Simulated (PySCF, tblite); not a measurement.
**C₃H₁₀B₃N₃S: geometry, infrared bands and NMR shifts**

Wanted: the infrared bands and NMR shifts of C₃H₁₀B₃N₃S (`C=CSB1NBN(C)BN1`), by calculation.

Programs: tblite 0.8.0 and PySCF 2.14.0, with density-fitted response routines of our own. Each step states its level of theory. These are calculated values for one molecule in the gas phase, unless marked as measured. Atoms are numbered from 0 throughout.

## 1. The molecule as given

20 atoms, charge 0, multiplicity 1; geometry from: force field or distance geometry start.

Bonds of the start (Å): C0–C1 1.33, C1–S2 1.80, S2–B3 1.90, B3–N4 1.52, N4–B5 1.53, B5–N6 1.54, N6–C7 1.46, N6–B8 1.54, B8–N9 1.52, N9–B3 1.53, C0–H10 1.08, C0–H11 1.08, C1–H12 1.09, N4–H13 1.05, B5–H14 1.17, C7–H15 1.11, C7–H16 1.11, C7–H17 1.11, B8–H18 1.19, N9–H19 1.04.

## 2. Relaxing the molecule with GFN2-xTB

What the job is given:

```
{"job": {"kind": "relax", "xc": "GFN2-xTB", "basis": "xTB"}, "charge": 0, "multiplicity": 1}
C      3.484200     1.008200    -1.034400
C      3.003500     1.112100     0.201600
S      2.569800    -0.364800     1.141800
B      0.763600    -0.267000     0.572400
N      0.335900    -0.964300    -0.707600
B     -0.955800    -1.741000    -0.431300
N     -2.092800    -1.085800     0.367600
C     -2.841700    -0.158300    -0.478500
B     -1.478700    -0.340900     1.567700
N     -0.248300     0.538400     1.393300
H      3.582000     0.040500    -1.512200
H      3.744500     1.902800    -1.581500
H      2.902200     2.083600     0.688100
H      0.096300    -0.207700    -1.396000
H     -1.239100    -2.601100    -1.174000
H     -3.311400    -0.714600    -1.318600
H     -2.204800     0.653700    -0.888800
H     -3.682900     0.289500     0.093600
H     -1.911200    -0.524000     2.657100
H     -0.520700     1.351300     0.799100
```

Started as:

```console
$ OMP_NUM_THREADS=1 python probes_run.py task.json out
```

This one command runs all jobs of the session in turn.

Standard output:

```text
step      E/eV     max force
  0    -740.71839    2.655
  1    -741.02428    1.550
  2    -741.26707    1.178
  3    -741.31981    0.731
  4    -741.35827    0.668
  5    -741.41833    0.799
  6    -741.47962    0.864
  7    -741.57368    1.060
  8    -741.69812    1.610
  9    -741.85288    2.077
 10    -742.16067    2.188
 11    -742.55180    1.825
 12    -742.61279    3.006
 13    -742.88366    1.292
 14    -743.03758    1.128
 15    -743.24369    1.927
 16    -743.50587    1.718
 17    -743.73068    1.544
 18    -743.98119    1.659
 19    -744.14525    2.595
 20    -744.36653    1.856
 21    -744.59300    1.580
 22    -744.82542    1.382
 23    -744.98553    0.967
 24    -745.08972    0.884
 25    -745.19796    1.575
 26    -745.28243    1.208
 27    -745.40212    1.010
 28    -745.50977    0.647
 29    -745.58142    0.639
 30    -745.64105    0.570
 31    -745.67822    0.309
 32    -745.69308    0.422
 33    -745.70125    0.253
 34    -745.70861    0.242
 35    -745.71722    0.234
 36    -745.72799    0.378
 37    -745.73854    0.321
 38    -745.74847    0.191
 39    -745.75553    0.187
 40    -745.76125    0.204
 41    -745.76614    0.196
 42    -745.77032    0.167
 43    -745.77381    0.136
 44    -745.77681    0.140
 45    -745.77930    0.131
 46    -745.78121    0.119
 47    -745.78283    0.115
 48    -745.78445    0.104
 49    -745.78606    0.102
 50    -745.78756    0.084
 51    -745.78892    0.078
 52    -745.79022    0.086
 53    -745.79144    0.085
 54    -745.79248    0.066
 55    -745.79339    0.076
 56    -745.79432    0.086
 57    -745.79533    0.089
 58    -745.79629    0.086
 59    -745.79708    0.063
 60    -745.79772    0.055
 61    -745.79827    0.060
 62    -745.79870    0.054
 63    -745.79900    0.048
 64    -745.79924    0.047
 65    -745.79952    0.041
 66    -745.79987    0.052
 67    -745.80027    0.058
 68    -745.80070    0.050
 69    -745.80112    0.055
 70    -745.80154    0.053
 71    -745.80193    0.048
 72    -745.80227    0.048
 73    -745.80254    0.045
 74    -745.80277    0.042
 75    -745.80295    0.028
 76    -745.80310    0.030
 77    -745.80324    0.027
 78    -745.80336    0.025
 79    -745.80348    0.027
 80    -745.80359    0.027
 81    -745.80373    0.029
 82    -745.80390    0.033
 83    -745.80411    0.039
 84    -745.80437    0.047
 85    -745.80476    0.054
 86    -745.80539    0.063
 87    -745.80643    0.094
 88    -745.80785    0.114
 89    -745.80967    0.105
 90    -745.81186    0.132
 91    -745.81131    0.205
 92    -745.81523    0.154
 93    -745.81705    0.131
 94    -745.82144    0.165
 95    -745.82556    0.162
 96    -745.82956    0.270
 97    -745.83545    0.199
 98    -745.83982    0.197
 99    -745.84552    0.213
100    -745.84940    0.201
101    -745.85363    0.177
102    -745.85815    0.320
103    -745.86475    0.342
104    -745.87168    0.318
105    -745.87782    0.235
106    -745.88582    0.228
107    -745.89280    0.162
108    -745.87394    0.863
109    -745.89951    0.127
110    -745.90276    0.120
111    -745.90730    0.569
112    -745.91329    0.145
113    -745.91666    0.144
114    -745.92625    0.474
115    -745.93458    0.141
116    -745.94143    0.147
117    -745.94603    0.206
118    -745.95053    0.166
119    -745.95601    0.153
120    -745.96204    0.271
121    -745.96617    0.164
122    -745.97041    0.142
123    -745.97233    0.318
124    -745.97734    0.157
125    -745.97963    0.099
126    -745.98287    0.099
127    -745.98521    0.122
128    -745.98726    0.110
129    -745.98994    0.128
130    -745.99298    0.145
131    -745.99665    0.128
132    -746.00098    0.140
133    -746.00419    0.132
134    -746.00638    0.205
135    -746.00852    0.210
136    -746.01131    0.085
137    -746.01393    0.096
138    -746.01654    0.134
139    -746.01878    0.103
140    -746.02047    0.087
141    -746.02172    0.061
142    -746.02289    0.062
143    -746.02406    0.076
144    -746.02513    0.080
145    -746.02613    0.084
146    -746.02716    0.113
147    -746.02842    0.065
148    -746.03006    0.067
149    -746.03077    0.074
150    -746.03183    0.054
151    -746.03249    0.050
152    -746.03315    0.065
153    -746.03388    0.086
154    -746.03492    0.098
155    -746.03615    0.085
156    -746.03731    0.055
157    -746.03838    0.071
158    -746.03956    0.090
159    -746.04110    0.112
160    -746.04303    0.128
161    -746.04566    0.078
162    -746.04691    0.074
163    -746.04793    0.077
164    -746.04873    0.064
165    -746.04923    0.043
166    -746.04951    0.038
167    -746.04967    0.032
168    -746.04982    0.032
169    -746.04994    0.025
170    -746.05004    0.017
171    -746.05010    0.021
172    -746.05015    0.024
173    -746.05022    0.026
174    -746.05031    0.025
175    -746.05041    0.025
176    -746.05056    0.030
177    -746.05077    0.051
178    -746.05109    0.065
179    -746.05151    0.062
180    -746.05199    0.042
181    -746.05254    0.051
182    -746.05329    0.062
183    -746.05427    0.070
184    -746.05530    0.084
185    -746.05540    0.173
186    -746.05691    0.074
187    -746.05775    0.060
188    -746.06006    0.128
189    -746.06070    0.065
190    -746.06153    0.069
191    -746.06193    0.061
192    -746.06230    0.041
193    -746.06255    0.044
194    -746.06264    0.038
195    -746.06270    0.031
196    -746.06279    0.026
197    -746.06286    0.025
198    -746.06293    0.024
199    -746.06303    0.030
200    -746.06316    0.029
201    -746.06330    0.029
202    -746.06341    0.024
203    -746.06350    0.034
204    -746.06355    0.017
205    -746.06361    0.012
206    -746.06365    0.011
207    -746.06370    0.012
208    -746.06373    0.013
209    -746.06378    0.021
210    -746.06381    0.021
211    -746.06384    0.016
212    -746.06387    0.011
213    -746.06390    0.009
```

Hardware: 1 thread of Arm Neoverse N1, shared host.

Along the way: (not every step is listed)

| step | energy from step 0 (eV) | largest force (eV/Å) |
| --- | --- | --- |
| 0 | 0.0000 | 2.6555 |
| 1 | -0.3059 | 1.5502 |
| 2 | -0.5487 | 1.1782 |
| 3 | -0.6014 | 0.7307 |
| 4 | -0.6399 | 0.6677 |
| 5 | -0.6999 | 0.7989 |
| 6 | -0.7612 | 0.8641 |
| 7 | -0.8553 | 1.0600 |
| 8 | -0.9797 | 1.6101 |
| 28 | -4.7914 | 0.6473 |
| 48 | -5.0661 | 0.1039 |
| 68 | -5.0823 | 0.0504 |
| 88 | -5.0895 | 0.1139 |
| 108 | -5.1555 | 0.8626 |
| 128 | -5.2689 | 0.1105 |
| 148 | -5.3117 | 0.0669 |
| 168 | -5.3314 | 0.0324 |
| 188 | -5.3417 | 0.1284 |
| 208 | -5.3453 | 0.0128 |
| 209 | -5.3454 | 0.0206 |
| 210 | -5.3454 | 0.0208 |
| 211 | -5.3455 | 0.0157 |
| 212 | -5.3455 | 0.0109 |
| 213 | -5.3455 | 0.0091 |

Close pairs (by a distance rule), those that changed most:

| bond | before (Å) | after (Å) | change (Å) |
| --- | --- | --- | --- |
| N6–B8 | 1.540 | 1.419 | -0.121 |
| B3–N9 | 1.532 | 1.413 | -0.118 |
| B5–N6 | 1.536 | 1.420 | -0.116 |
| N4–B5 | 1.532 | 1.420 | -0.113 |
| B3–N4 | 1.519 | 1.414 | -0.105 |
| B8–N9 | 1.522 | 1.419 | -0.103 |
| S2–B3 | 1.896 | 1.836 | -0.061 |
| N4–H13 | 1.051 | 1.009 | -0.042 |

The next job starts from the end point, and lists it.

## 3. Vibrational analysis with GFN2-xTB

What the job is given:

```
{"job": {"kind": "ir", "xc": "GFN2-xTB", "basis": "xTB"}, "charge": 0, "multiplicity": 1}
C      4.441038     0.730812    -0.855160
C      3.138858     0.806438    -0.635868
S      2.415033     0.586822     0.956840
B      0.663316     0.187378     0.579911
N      0.203505    -0.224716    -0.691926
B     -1.158422    -0.537513    -0.942490
N     -2.084756    -0.435632     0.128819
C     -3.487277    -0.729789    -0.125411
B     -1.662788    -0.045044     1.426371
N     -0.290258     0.258078     1.620797
H      5.129370     0.493122    -0.063912
H      4.855092     0.913074    -1.831825
H      2.440734     1.061788    -1.419575
H      0.857765    -0.331590    -1.452659
H     -1.497874    -0.875843    -2.013101
H     -3.588191    -1.655857    -0.692778
H     -3.948139     0.075257    -0.703367
H     -4.028635    -0.831836     0.813523
H     -2.418300     0.027556     2.320648
H      0.014783     0.538174     2.540561
```

Standard output:

```text
mode    cm-1     km/mol
  1     -17.4      0.13
  2      37.2      0.49
  3      53.9      0.22
  4      85.2      2.16
  5     157.8      1.24
  6     229.9      3.68
  7     247.1      0.98
  8     264.6      0.10
  9     283.9      3.15
 10     355.6      0.84
 11     362.4      2.00
 12     399.2      0.27
 13     518.9      3.42
 14     530.4     43.59
 15     560.5     10.33
 16     580.4      2.02
 17     685.9      8.70
 18     700.3      4.72
 19     721.3     41.04
 20     724.9      2.63
 21     794.4    284.82
 22     796.6     18.74
 23     846.7     17.14
 24     903.0      0.83
 25     989.4     15.09
 26     993.2    125.20
 27    1004.6     11.76
 28    1015.9      2.84
 29    1044.8      6.37
 30    1071.5      2.17
 31    1109.0      2.42
 32    1167.0      3.00
 33    1191.0     24.32
 34    1213.0      0.88
 35    1245.2     18.16
 36    1279.7      2.09
 37    1330.2     31.59
 38    1377.7     19.16
 39    1394.8   1059.77
 40    1402.6    437.57
 41    1420.4    133.16
 42    1485.0      5.16
 43    1492.7     15.03
 44    1647.4     64.51
 45    2602.3    282.30
 46    2607.4    123.49
 47    2955.3     45.83
 48    2988.7     43.52
 49    3017.0     40.00
 50    3053.5     19.06
 51    3107.0     10.49
 52    3144.6     28.02
 53    3454.8      0.30
 54    3466.2      2.25
```

Which atoms move in the most intense modes:

| cm⁻¹ | km/mol | atoms |
| --- | --- | --- |
| 794 | 284.8 | H14 35 %, B5 18 %, H13 12 %, H18 11 % |
| 993 | 125.2 | B3 41 %, H14 22 % |
| 1395 | 1059.8 | B8 18 %, B5 16 %, N4 15 %, N9 14 % |
| 1403 | 437.6 | B3 27 %, N6 23 %, N9 13 %, B5 12 % |
| 1420 | 133.2 | H15 25 %, H17 24 %, H16 24 % |
| 1647 | 64.5 | C0 47 %, C1 45 % |
| 2602 | 282.3 | H18 64 %, H14 28 % |
| 2607 | 123.5 | H14 64 %, H18 28 % |

## 4. NMR shieldings: PBE0/pcSseg-1

Same as in step 3 but for these lines:

```diff
@@ -1,2 +1,2 @@
-{"job": {"kind": "ir", "xc": "GFN2-xTB", "basis": "xTB"}, "charge": 0, "multiplicity": 1}
+{"job": {"kind": "nmr", "xc": "PBE0", "basis": "pcSseg-1"}, "charge": 0, "multiplicity": 1}
 C      4.441038     0.730812    -0.855160
```

Level: GIAO PBE0/pcSseg-1 NMR shielding, non-relativistic, gas phase.

Standard output:

```text
coarse grid: 17528 points
cycle   1  E = -756.8235453619  dE =  1.457e+00  |g| = 5.469e-01  |ddm| = 4.036e+00
cycle   2  E = -756.7945046095  dE =  2.904e-02  |g| = 6.775e-01  |ddm| = 9.365e-01
cycle   3  E = -756.8945499559  dE = -1.000e-01  |g| = 8.667e-02  |ddm| = 5.398e-01
cycle   4  E = -756.8961723721  dE = -1.622e-03  |g| = 3.487e-02  |ddm| = 1.051e-01
cycle   5  E = -756.8964275770  dE = -2.552e-04  |g| = 1.424e-02  |ddm| = 3.526e-02
cycle   6  E = -756.8964756970  dE = -4.812e-05  |g| = 2.860e-03  |ddm| = 1.290e-02
cycle   7  E = -756.8964773861  dE = -1.689e-06  |g| = 8.901e-04  |ddm| = 2.964e-03
final grid: 165696 points
cycle   8  E = -756.9467286938  dE = -4.866e-05  |g| = 1.149e-02  |ddm| = 3.356e-02
cycle   9  E = -756.9467075586  dE =  2.114e-05  |g| = 1.502e-02  |ddm| = 2.087e-02
cycle  10  E = -756.9467596487  dE = -5.209e-05  |g| = 1.017e-03  |ddm| = 1.220e-02
cycle  11  E = -756.9467598761  dE = -2.274e-07  |g| = 2.975e-04  |ddm| = 9.150e-04
cycle  12  E = -756.9467598935  dE = -1.734e-08  |g| = 1.067e-04  |ddm| = 2.886e-04
cycle  13  E = -756.9467598961  dE = -2.580e-09  |g| = 3.593e-05  |ddm| = 1.133e-04
cycle  14  E = -756.9467598964  dE = -3.092e-10  |g| = 1.085e-05  |ddm| = 3.641e-05
converged SCF energy = -756.9467598964

GIAO shielding tensors (ppm)
atom      isotropic    diamagn.    paramagn.     s11        s22        s33       span
  0 C       62.837     251.598    -188.761    -54.501     81.513    161.500    216.001
  1 C       49.011     262.808    -213.797    -61.998     59.798    149.234    211.232
  2 S      507.002    1060.651    -553.649    346.277    520.578    654.151    307.874
  3 B       70.694     195.577    -124.883     49.554     56.321    106.206     56.652
  4 N      131.176     329.340    -198.164      0.348    156.610    236.570    236.222
  5 B       71.440     198.906    -127.466     45.490     60.954    107.876     62.387
  6 N      123.531     329.855    -206.324    -31.034    151.462    250.164    281.198
  7 C      145.075     237.466     -92.392    117.989    131.564    185.671     67.682
  8 B       72.130     198.222    -126.092     47.687     63.498    105.204     57.516
  9 N      130.158     326.693    -196.535      4.117    159.923    226.434    222.317
 10 H       25.924      30.413      -4.489     22.346     24.402     31.023      8.677
 11 H       25.948      28.621      -2.673     22.162     24.823     30.859      8.697
 12 H       25.292      34.829      -9.537     21.828     24.110     29.938      8.110
 13 H       26.105      35.527      -9.423     19.757     28.409     30.148     10.391
 14 H       26.876      32.392      -5.516     23.753     27.851     29.024      5.271
 15 H       28.278      26.073       2.205     23.834     26.825     34.174     10.340
 16 H       28.206      25.909       2.298     23.811     26.057     34.751     10.941
 17 H       28.484      26.081       2.403     24.236     27.671     33.546      9.310
 18 H       27.032      31.347      -4.315     24.108     28.139     28.849      4.741
 19 H       26.303      32.174      -5.871     20.677     28.055     30.178      9.500
```

Wall time 90 s (1 thread of Arm Neoverse N1, shared host); peak memory 1 GiB.

The references, computed at this level on geometries of the same kind, shield at (ppm): 1H TMS 31.72, 13C TMS 186.9, 15N NH3 267.7, 11B BF3·OEt2 100.1, 33S CS2 504. Their shielding less the atom's gives the shift. The references are single molecules in the gas phase, so shifts against H2O, NH3, PH3, H3PO4 or CFCl3 are not on the usual liquid scales and can be off by tens of ppm. Atoms listed in one row are averaged.

| atoms | environment | σ (ppm) | δ (ppm) | δ scaled to CDCl3 |
| --- | --- | --- | --- | --- |
| C1 | alkene CH | 49.0 | 137.9 | 128.3 |
| C0 | terminal =CH2 carbon | 62.8 | 124.1 | 119.2 |
| C7 | methyl carbon bonded to N | 145.1 | 41.9 | 38.9 |
| H12 | hydrogen on an alkene CH | 25.29 | 6.42 | 6.16 |
| H10 | hydrogen on a terminal =CH2 carbon | 25.92 | 5.79 | 5.57 |
| H11 | hydrogen on a terminal =CH2 carbon | 25.95 | 5.77 | 5.54 |
| H13, H19 | hydrogen on a nitrogen bonded to 2 B, in a 6-membered ring | 26.20 | 5.51 | – |
| H14, H18 | hydrogen on a boron bonded to 2 N, in a 6-membered ring | 26.95 | 4.76 | – |
| H15, H16, H17 | hydrogen on a methyl carbon bonded to N | 28.32 | 3.39 | 3.31 |
| S2 | sulfur bonded to C, B | 507 | -3 | – |
| B3 | boron bonded to 2 N, S, in a 6-membered ring | 70.7 | 29.4 | – |
| B5, B8 | boron bonded to 2 N, H, in a 6-membered ring | 71.8 | 28.3 | – |
| N6 | nitrogen bonded to C, 2 B, in a 6-membered ring | 123.5 | 144.2 | – |
| N4, N9 | nitrogen bonded to 2 B, H, in a 6-membered ring | 130.7 | 137.1 | – |

The scaled column applies a straight-line fit of computed shieldings to shifts measured in CDCl3, with any fitted terms for Cl, Br or S neighbours (root-mean-square error 0.16 ppm for H, 1.9 ppm for C).

The run also stored atomic charges by several schemes (e):

| atoms | Mulliken | IAO | Hirshfeld | ESP fit |
| --- | --- | --- | --- | --- |
| C0 | -0.13 | -0.33 | -0.11 | -0.48 |
| C1 | -0.36 | -0.24 | -0.06 | -0.02 |
| S2 | -0.15 | 0.08 | -0.04 | -0.25 |
| B3 | 0.51 | 0.19 | 0.16 | 0.34 |
| N4, N9 | -0.53 | -0.45 | -0.23 | -0.53 |
| B5, B8 | 0.35 | 0.18 | 0.16 | 0.21 |
| N6 | -0.66 | -0.30 | -0.16 | 0.05 |
| C7 | -0.05 | -0.29 | -0.06 | -0.46 |

Mayer bond orders: C0–C1 1.94, C1–S2 1.07, S2–B3 0.97, B3–N4 1.15, N4–B5 1.16, B5–N6 1.12, N6–C7 0.94, N6–B8 1.13, B8–N9 1.15, N9–B3 1.16.

Ring of atoms B3, N4, B5, N6, B8, N9: NICS(0) -3.0, NICS(1) -3.3, NICS(1)zz -4.5 ppm (means of both faces).

## 5. Summary of results

```
                                                                    quantity                                   value
                                   strongest single infrared mode (GFN2-xTB)                  1395 cm⁻¹, 1060 km/mol
                                                zero-point energy (GFN2-xTB)                           94.5 kcal/mol
                                      13C shifts against TMS (PBE0/pcSseg-1)                  137.9, 124.1, 41.9 ppm
      1H shifts against TMS (PBE0/pcSseg-1, means over atoms taken as alike)  6.42, 5.79, 5.77, 5.51, 4.76, 3.39 ppm
                                      33S shifts against CS2 (PBE0/pcSseg-1)                                  -3 ppm
11B shifts against BF3·OEt2 (PBE0/pcSseg-1, means over atoms taken as alike)                          29.4, 28.3 ppm
     15N shifts against NH3 (PBE0/pcSseg-1, means over atoms taken as alike)                        144.2, 137.1 ppm
```

In words: Over 213 steps the energy fell by 5.346 eV; of the close pairs, N6–B8 changed most, 1.540 to 1.419 Å. The lowest mode is slightly imaginary (17i cm⁻¹), a soft motion within the noise of the Hessian, so the minimum is not strictly shown. The strongest single mode, at 1395 cm⁻¹, has its largest shares on B8, B5, N4 and N9 (the list is cut at 4 atoms). Unscaled tight-binding wavenumbers are off by several per cent, some by more. Its intensities can rank the bands wrongly. The most deshielded carbon is C1 (alkene CH), at 137.9 ppm: an sp2 carbon of a C=C bond. H12 (hydrogen on an alkene CH) lies farthest downfield among hydrogen, at 6.42 ppm; attached to an sp2 carbon and in the plane of the double bond. At PBE0/pcSseg-1: The largest span, 308 ppm, is at S2, where the paramagnetic term is -554 ppm.
